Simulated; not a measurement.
**The first electron to leave Og³⁷⁺**

Og³⁷⁺ stands in [Xe] 4f14 5d10 5f(5/2: 3, 7/2: 0). From which sub-shell is an electron easiest to take? Each removal is a run of its own. The parent's configuration is the lowest that an earlier search found at this level.

Program: a radial shooting solver on a logarithmic mesh, Libxc functionals. Level of theory: Dirac Kohn-Sham, relativistic LDA (MacDonald-Vosko exchange, VWN5 correlation), spin-unpolarised, spherical densities, finite nucleus. These are calculated values, not measurements, unless marked.

### Step 1. The system

| Property | Result |
| --- | --- |
| element | oganesson (Z = 118) |
| charge | +37 |
| electrons | 81 |
| configuration | [Xe] 4f14 5d10 5f(5/2: 3, 7/2: 0) |
| nuclear rms radius | 6.1352 fm |

In the logs a row gives level, spin channel, occupation and eigenvalue; Etot, Ekin, Encl (electron-nucleus), Eh (Hartree) and Exc are energies, all in hartree; err is the last residual, it the number of iterations.

A shell typed twice in an input gives the lower j, then the higher j.

### Step 2. The parent, Og³⁷⁺

The parent was computed earlier with the same settings: E = -53991.448048 hartree. Its outer levels (eV):

| level | occupation | energy (eV) |
| --- | --- | --- |
| 4f7/2 | 8 | -2360.1 |
| 5s1/2 | 2 | -2077.8 |
| 5p1/2 | 2 | -1957.2 |
| 5p3/2 | 4 | -1620.0 |
| 5d3/2 | 4 | -1437.5 |
| 5d5/2 | 6 | -1387.0 |
| 5f5/2 | 3 | -1161.3 |
| 5f7/2 | 0 | -1147.2 |

### Step 3. Remove 5f5/2: [Xe] 4f14 5d10 5f(5/2: 2, 7/2: 0)

Input:

```text
Z 118
configuration [Xe] 4f14 5d10 5f2 5f0
relativity Dirac
functional lda_x_rel,vwn5
spin unpolarised
j_filling energy
nucleus finite rms 6.1352 fm
c 137.035999084
```

Output:

```text
1s1/2   1   2.0000       -8107.88519375
2s1/2   1   2.0000       -1728.63844924
2p1/2   1   2.0000       -1694.70926996
2p3/2   1   4.0000       -1163.64489226
3s1/2   1   2.0000        -502.23502645
3p1/2   1   2.0000        -484.03853006
3p3/2   1   4.0000        -353.94121320
3d3/2   1   4.0000        -324.01886275
3d5/2   1   6.0000        -303.24351604
4s1/2   1   2.0000        -177.94866690
4p1/2   1   2.0000        -168.62884495
4p3/2   1   4.0000        -130.38129639
4d3/2   1   4.0000        -115.60438791
4d5/2   1   6.0000        -109.73150334
4f5/2   1   6.0000         -90.46805869
4f7/2   1   8.0000         -88.67752328
5s1/2   1   2.0000         -78.12482392
5p1/2   1   2.0000         -73.69241826
5p3/2   1   4.0000         -61.20374792
5d3/2   1   4.0000         -54.48377691
5d5/2   1   6.0000         -52.60073461
5f5/2   1   2.0000         -44.28806689
5f7/2   1   0.0000         -43.75907732
Etot -53947.96777624363
Ekin 82107.6177669173
Encl -150622.3733821589
Eh 15079.367887414744
Exc -512.580048416783
err 8.014153436560563e-09
it 14
```

E − E(parent) = 1183.2 eV.

### Step 4. Remove 5d5/2: [Xe] 4f14 5d(3/2: 4, 5/2: 5) 5f(5/2: 3, 7/2: 0)

Input: that of step 3 with these lines changed.

```diff
@@ -1,3 +1,3 @@
 Z 118
-configuration [Xe] 4f14 5d10 5f2 5f0
+configuration [Xe] 4f14 5d4 5d5 5f3 5f0
 relativity Dirac
```

Output:

```text
1s1/2   1   2.0000       -8108.05747596
2s1/2   1   2.0000       -1728.78917317
2p1/2   1   2.0000       -1694.87154904
2p3/2   1   4.0000       -1163.78558054
3s1/2   1   2.0000        -502.27258096
3p1/2   1   2.0000        -484.08661260
3p3/2   1   4.0000        -353.96966610
3d3/2   1   4.0000        -324.06289404
3d5/2   1   6.0000        -303.28005272
4s1/2   1   2.0000        -177.98034997
4p1/2   1   2.0000        -168.66121514
4p3/2   1   4.0000        -130.41336420
4d3/2   1   4.0000        -115.63813504
4d5/2   1   6.0000        -109.76442764
4f5/2   1   6.0000         -90.48941961
4f7/2   1   8.0000         -88.69918275
5s1/2   1   2.0000         -78.14914681
5p1/2   1   2.0000         -73.71687776
5p3/2   1   4.0000         -61.22515406
5d3/2   1   4.0000         -54.50508642
5d5/2   1   5.0000         -52.62121411
5f5/2   1   3.0000         -44.30507557
5f7/2   1   0.0000         -43.77580077
Etot -53939.6533738785
Ekin 82099.45390869788
Encl -150602.48271996411
Eh 15075.816957280476
Exc -512.4415198927416
err 6.696564201033368e-09
it 14
```

E − E(parent) = 1409.4 eV.

### Step 5. Remove 5d3/2: [Xe] 4f14 5d(3/2: 3, 5/2: 6) 5f(5/2: 3, 7/2: 0)

Input: that of step 4 with these lines changed.

```diff
@@ -1,3 +1,3 @@
 Z 118
-configuration [Xe] 4f14 5d4 5d5 5f3 5f0
+configuration [Xe] 4f14 5d3 5d6 5f3 5f0
 relativity Dirac
```

Output:

```text
1s1/2   1   2.0000       -8108.15900803
2s1/2   1   2.0000       -1728.87579252
2p1/2   1   2.0000       -1694.96455820
2p3/2   1   4.0000       -1163.86890271
3s1/2   1   2.0000        -502.33523108
3p1/2   1   2.0000        -484.15062769
3p3/2   1   4.0000        -354.03084844
3d3/2   1   4.0000        -324.12478741
3d5/2   1   6.0000        -303.34062787
4s1/2   1   2.0000        -178.03292542
4p1/2   1   2.0000        -168.71443168
4p3/2   1   4.0000        -130.46345297
4d3/2   1   4.0000        -115.68876271
4d5/2   1   6.0000        -109.81408410
4f5/2   1   6.0000         -90.53982964
4f7/2   1   8.0000         -88.74922995
5s1/2   1   2.0000         -78.18565549
5p1/2   1   2.0000         -73.75327677
5p3/2   1   4.0000         -61.25341531
5d3/2   1   3.0000         -54.53262639
5d5/2   1   6.0000         -52.64697799
5f5/2   1   3.0000         -44.33000994
5f7/2   1   0.0000         -43.80006066
Etot -53937.76861356528
Ekin 82093.62954805446
Encl -150590.6555524993
Eh 15071.599757995275
Exc -512.3423671157257
err 5.307526317931017e-09
it 14
```

E − E(parent) = 1460.7 eV.

### Step 6. Remove 5p3/2: [Kr] 4d10 4f14 5s2 5p(1/2: 2, 3/2: 3) 5d10 5f(5/2: 3, 7/2: 0)

Input: that of step 5 with these lines changed.

```diff
@@ -1,3 +1,3 @@
 Z 118
-configuration [Xe] 4f14 5d3 5d6 5f3 5f0
+configuration [Kr] 4d10 4f14 5s2 5p2 5p3 5d10 5f3 5f0
 relativity Dirac
```

Output:

```text
1s1/2   1   2.0000       -8108.28345784
2s1/2   1   2.0000       -1728.89273017
2p1/2   1   2.0000       -1695.01207829
2p3/2   1   4.0000       -1163.87829987
3s1/2   1   2.0000        -502.35015517
3p1/2   1   2.0000        -484.16589810
3p3/2   1   4.0000        -354.04766256
3d3/2   1   4.0000        -324.13034051
3d5/2   1   6.0000        -303.34775389
4s1/2   1   2.0000        -178.05595931
4p1/2   1   2.0000        -168.73722042
4p3/2   1   4.0000        -130.48806177
4d3/2   1   4.0000        -115.71033470
4d5/2   1   6.0000        -109.83603547
4f5/2   1   6.0000         -90.56200563
4f7/2   1   8.0000         -88.77168470
5s1/2   1   2.0000         -78.20525628
5p1/2   1   2.0000         -73.77278316
5p3/2   1   3.0000         -61.26947704
5d3/2   1   4.0000         -54.54739076
5d5/2   1   6.0000         -52.66102248
5f5/2   1   3.0000         -44.34396071
5f7/2   1   0.0000         -43.81373569
Etot -53931.04717606263
Ekin 82085.97247862013
Encl -150574.68434375443
Eh 15069.964543048349
Exc -512.2998539766763
err 9.116650138967134e-09
it 14
```

E − E(parent) = 1643.6 eV.

### Step 7. Results

| case | final configuration | Δ-SCF (eV) | −ε of the level emptied (eV) |
| --- | --- | --- | --- |
| remove 5f5/2 | [Xe] 4f14 5d10 5f(5/2: 2, 7/2: 0) | 1183.2 | 1161.3 |
| remove 5d5/2 | [Xe] 4f14 5d(3/2: 4, 5/2: 5) 5f(5/2: 3, 7/2: 0) | 1409.4 | 1387.0 |
| remove 5d3/2 | [Xe] 4f14 5d(3/2: 3, 5/2: 6) 5f(5/2: 3, 7/2: 0) | 1460.7 | 1437.5 |
| remove 5p3/2 | [Kr] 4d10 4f14 5s2 5p(1/2: 2, 3/2: 3) 5d10 5f(5/2: 3, 7/2: 0) | 1643.6 | 1620.0 |

What this shows: The 5f5/2 electron leaves first, at 1183.2 eV; the next cheapest, 5d5/2, costs 1409.4 eV. 5f5/2 is also the highest occupied level of the parent.

Run times: 5 timed runs behind this needed 0.16 to 0.17 s of wall time each (median 0.16 s), on one thread (processor not recorded).
